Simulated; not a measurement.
# NaGeN: one candidate of a structure search, part 2 of 2

Aim: relax a trial structure of NaGeN and see where it ends.

DFT PBE, scalar-relativistic, plane waves, PAW. Earlier steps stand in the parts before.

## Step 4: Coarse relaxation, continued

The end of the coarse run is made exact in the group found at a tolerance of 0.06 Å and reduced to its primitive cell.

File input.yaml:

```yaml
crystal:
  lattice:
    - [3.6194600152, 0.0, 0.0]
    - [0.0, 3.6194600152, 0.0]
    - [0.0, 0.0, 3.8239517097]
  atoms:
    - { symbol: Na, position: [0.0, 0.0, 0.0] }
    - { symbol: Ge, position: [0.5, 0.5, 0.5] }
    - { symbol: "N", position: [0.5, 0.5, 0.0] }
basis:
  ecutwfc: 420
kpoints:
  mp_grid: { grid: [6, 6, 4] }
hamiltonian:
  xc: pbe
scf:
  occupations: { method: gaussian, width: 0.1 }
  lower_state_search: "off"
output:
  forces: true
  stress: true
  eigenvalues: true
relax:
  adjacent_minimum: "off"
  f_tol: 0.04
  max_steps: 70
  cell: { stress_tol: 0.4 }
```

Started as:

```sh
$ dft run input.yaml --threads 1 --pin off --max-ram 2560MiB --backend cpu --events-out ev --progress --plain --runs-dir out
```

Standard output, cut to the lines that bear on the results:

```text
[...]
relax step   4: F+E_penalty+E_count = -6164.47749620 eV  Δ(F+E_penalty+E_count) = -1.437e-3 eV  max|allowed force component| = 2.300e-28 eV/Å  Δτ_max = 0.0000 Å  P = +0.103 GPa  Ω = 51.131 Å³  stress off target by 1.69e-1 GPa  SCF on the basis re-selected at this cell (its energy is not [...]
SCF converged after 6 iterations
Free energy (F): -6164.477496 eV
[...]
E sigma→0 (E₀):  -6164.473890 eV
Entropy (-TS):   -0.007212 eV (-2.404 meV/atom)
Fermi energy:    6.224760 eV
[...]
--- Forces (eV/Å), atoms counted from 1 ---
  atom   1  Na     0.00000000     0.00000000     0.00000000
  atom   2  Ge    -0.00000000    -0.00000000     0.00000000
  atom   3  N      0.00000000    -0.00000000     0.00000000
[...]
--- Stress (GPa, compression-positive) ---
        0.069845       0.000000      -0.000000
        0.000000       0.069845      -0.000000
       -0.000000      -0.000000       0.168543
  P = ⅓ Tr σ = 0.1027 GPa (1.027 kbar)
--- Band table (eV; the first three rows and the last of 30) ---
  k-point 0: bands = ["-45.1679", "-18.3540", "-18.3369", "-18.3284", "-18.2324", "-18.2324", "-17.1527", "-17.0533", "-17.0533", "-8.5290", "0.7654", "1.0895", "4.0051", "4.0051", "10.2044", "10.9986", "10.9986", "11.8267"]
[...]
--- Relaxed structure (3 steps of the walk, 3 accepted, 1 SCFs on fresh bases) ---
  F+E_penalty+E_count = -6164.47749620 eV   max|allowed force component| = 2.300e-28 eV/Å   (the final SCF, on the basis selected at the relaxed cell)
  cell:  # Å, volume = 51.1309 Å³
    - [3.642709342481063, 1.8909684388232118e-34, 0.0]
    - [1.8909684388232118e-34, 3.642709342481063, 0.0]
    - [0.0, 0.0, 3.853317200572317]
  atoms:
    - { symbol: Na, position: [6.408807324521503e-37, -6.928440350834059e-38, 0.0] }
    - { symbol: Ge, position: [0.5, 0.5, 0.5000000000000001] }
    - { symbol: N, position: [0.5, 0.5, 0.0] }
```

Run time: 18 s. Hardware: 1 thread of Intel Xeon at 2.50GHz (Skylake/Cascade Lake), shared host; peak memory 0.36 GiB.

## Step 5: Final relaxation

The end of the coarse run is made exact in the group found at a tolerance of 0.06 Å and reduced to its primitive cell.

File input.yaml:

```yaml
crystal:
  lattice:
    - [3.6427093425, 0.0, 0.0]
    - [0.0, 3.6427093425, 0.0]
    - [0.0, 0.0, 3.8533172006]
  atoms:
    - { symbol: Na, position: [0.0, 0.0, 0.0] }
    - { symbol: Ge, position: [0.5, 0.5, 0.5] }
    - { symbol: "N", position: [0.5, 0.5, 0.0] }
basis:
  ecutwfc: 420
kpoints:
  mp_grid: { grid: [12, 12, 12] }
hamiltonian:
  xc: pbe
scf:
  occupations: { method: gaussian, width: 0.1 }
output:
  forces: true
  stress: true
  eigenvalues: true
relax:
  adjacent_minimum: "off"
  f_tol: 0.01
  max_steps: 80
  cell: { stress_tol: 0.05 }
```

Started as:

```sh
$ dft run input.yaml --threads 1 --pin off --max-ram 2560MiB --backend cpu --events-out ev --progress --plain --runs-dir out
```

Standard output, cut to the lines that bear on the results:

```text
Warning: RAYON_NUM_THREADS=1 ignored (pool sized by the plan → 1); use --threads N
[...]
[... 5 set-up lines as earlier in the session ...]
[...]
Crystal: 3 atoms, lattice volume = 51.131 Å³
Basis set: ecut = 420 eV, 997 PW (Γ), exchange–correlation on 50×50×54 points (8 copies of the dense FFT grid, shifted against one another)
Bands: 18, of which v1, the nominal top of the filled ones, is band 14 counted from 1 (13 counted from 0)
Symmetry: 16 space group operations
Space group: P4/mmm (ITA 123), of the structure as read, at distance tolerance 3.7e-5 Å
k-points: 196 of 1728
[...]
       -0.012464       0.000000       0.000000
        0.000000      -0.012464       0.000000
        0.000000       0.000000      -0.018022
  P = ⅓ Tr σ = -0.0143 GPa (-0.143 kbar)
--- Band table (eV; the first three rows and the last of 196) ---
  k-point 0: bands = ["-44.9581", "-18.2833", "-18.2390", "-18.2296", "-18.1442", "-18.1442", "-16.9395", "-16.8459", "-16.8459", "-8.5309", "0.7498", "1.2595", "4.0664", "4.0664", "10.4383", "11.2109", "11.2109", "11.9859"]
[...]
--- Relaxed structure (3 steps of the walk, 3 accepted, 1 SCFs on fresh bases) ---
  F+E_penalty+E_count = -6164.58265489 eV   max|allowed force component| = 6.916e-29 eV/Å   (the final SCF, on the basis selected at the relaxed cell)
  cell:  # Å, volume = 50.3216 Å³
    - [3.624872463843839, -9.450912510234884e-35, 0.0]
    - [-9.450912510234884e-35, 3.624872463843839, 0.0]
    - [0.0, 0.0, 3.8297340242203926]
  atoms:
    - { symbol: Na, position: [3.5970049941380316e-36, -5.8515870718034964e-37, 0.0] }
    - { symbol: Ge, position: [0.5000000000000001, 0.5000000000000001, 0.5] }
    - { symbol: N, position: [0.5000000000000001, 0.5000000000000001, 0.0] }
```

It took 99 s on 1 thread of Intel Xeon at 2.50GHz (Skylake/Cascade Lake), shared host; peak memory 0.47 GiB.

Step by step:

| step | energy from step 1 (eV/cell) | largest force component (eV/Å) | pressure (GPa) | volume (Å³) |
| --- | --- | --- | --- | --- |
| 1 | 0.0000 | 0.0000 | -0.97 | 51.13 |
| 2 | -0.0028 | 0.0000 | -0.41 | 50.58 |
| 3 | -0.0036 | 0.0000 | 0.01 | 50.32 |
| 4 | -0.0028 | 0.0000 | -0.01 | 50.32 |

Step 1 is the start. Step 4 repeats the geometry before it on a plane-wave basis chosen anew for that cell, so its energy need not be comparable with the rows above.

|  | before | after | change |
| --- | --- | --- | --- |
| a (Å) | 3.643 | 3.625 | -0.5 % |
| b (Å) | 3.643 | 3.625 | -0.5 % |
| c (Å) | 3.853 | 3.830 | -0.6 % |
| volume (Å³/atom) | 17.04 | 16.77 | -1.6 % |
| shortest distance (Å) | 1.927 | 1.915 | -0.6 % |
| space group (0.01 Å) | P4/mmm | P4/mmm | same |

Forces and stress were held to the start's 16 operations: a distortion of lower symmetry was not tested.

## Step 6: Changing settings: xc lda, occupations.width 0.01

File input.yaml:

```yaml
crystal:
  lattice:
    - [3.6248724638, 0.0, 0.0]
    - [0.0, 3.6248724638, 0.0]
    - [0.0, 0.0, 3.8297340242]
  atoms:
    - { symbol: Na, position: [0.0, 0.0, 0.0] }
    - { symbol: Ge, position: [0.5, 0.5, 0.5] }
    - { symbol: "N", position: [0.5, 0.5, 0.0] }
basis:
  ecutwfc: 420
kpoints:
  mp_grid: { grid: [12, 12, 12] }
hamiltonian:
  xc: lda
scf:
  occupations: { method: gaussian, width: 0.01 }
output:
  forces: true
  eigenvalues: true
  stress: true
```

Started as:

```sh
$ dft run input.yaml --threads 1 --pin off --max-ram 2560MiB --backend cpu --events-out ev --progress --plain --runs-dir out
```

Standard output, cut to the lines that bear on the results:

```text
Warning: RAYON_NUM_THREADS=1 ignored (pool sized by the plan → 1); use --threads N
[...]
[... 4 set-up lines as earlier in the session ...]
Functional definition: SPW92
[...]
Crystal: 3 atoms, lattice volume = 50.322 Å³
Basis set: ecut = 420 eV, 965 PW (Γ)
Bands: 18, of which v1, the nominal top of the filled ones, is band 14 counted from 1 (13 counted from 0)
[... 2 set-up lines as earlier in the session ...]
k-points: 196 of 1728
[...]
SCF iter   1: F=—  HF=-6055.520485 eV  |F-HF|=—  |Δ(HF+E_count)|=         —  Δρ=1.32e-2  dr2=7.54e-2  ethr=1.77e-3  ⟨swp⟩=6.1  Hψ=16359  notcnv=0
[...]
SCF iter   6: F=-6055.499122 eV  HF=-6055.499122 eV  |F-HF|=8.30e-9  |Δ(HF+E_count)|=   8.49e-8  Δρ=6.43e-6  dr2=1.65e-8  ethr=3.57e-10  ⟨swp⟩=5.2  Hψ=15638  notcnv=0
[...]
SCF converged after 6 iterations
Free energy (F): -6055.499122 eV
[...]
E sigma→0 (E₀):  -6055.499122 eV
Entropy (-TS):   -0.000001 eV (-0.000 meV/atom)
Fermi energy:    6.060950 eV
[...]
--- Forces (eV/Å), atoms counted from 1 ---
  atom   1  Na    -0.00000000     0.00000000     0.00000000
  atom   2  Ge     0.00000000    -0.00000000     0.00000000
  atom   3  N      0.00000000     0.00000000     0.00000000
[...]
--- Stress (GPa, compression-positive) ---
       -3.772915       0.000000       0.000000
        0.000000      -3.772915       0.000000
        0.000000       0.000000      -7.199515
  P = ⅓ Tr σ = -4.9151 GPa (-49.151 kbar)
--- Band table (eV; the first three rows and the last of 196) ---
  k-point 0: bands = ["-44.6394", "-18.6902", "-18.6342", "-18.6248", "-18.5495", "-18.5495", "-17.2106", "-17.1218", "-17.1218", "-8.6889", "0.3850", "1.0055", "3.7408", "3.7408", "9.9058", "10.8610", "10.8610", "11.6129"]
[...]
```

Wall time 18 s (1 thread of Intel Xeon at 2.50GHz (Skylake/Cascade Lake), shared host); peak memory 0.44 GiB.

```
    run     ending   energy change  pressure (GPa)  gap (eV)  force (eV/Å)  cycles  time
 step 5  converged               -             0.0      0.00          0.00       -  99 s
variant  converged  not comparable            -4.9      0.00          0.00       6  18 s
```

A change of functional puts the total energy on another scale; the pressure goes from 0.0 to -4.9 GPa. The smearing changed too.

## Step 7: Results

What follows sums up all 2 parts. Changes of volume or cell count from the first structure of part 1.

| quantity | value |
| --- | --- |
| symmetry at the end (tolerance 0.05 Å) | space group P4/mmm (No. 123) |
| conventional cell | a = 3.625 Å, b = 3.625 Å, c = 3.830 Å, α = 90.00°, β = 90.00°, γ = 90.00° |
| volume | 16.77 Å³/atom |
| energy over the elements (uncorrected; H, N, O, F and Cl as molecules) | +0.28 eV/atom |
| gap on the mesh | none (metal) |

**Reading.** The symmetry goes from space group P4mm (No. 99) to space group P4/mmm (No. 123), and the volume per atom shrinks by 0.6 % from the first guess. The formation energy is positive, so the separate elements lie lower. No finished test with a distortion of lower symmetry is shown, so the end may be a saddle point.
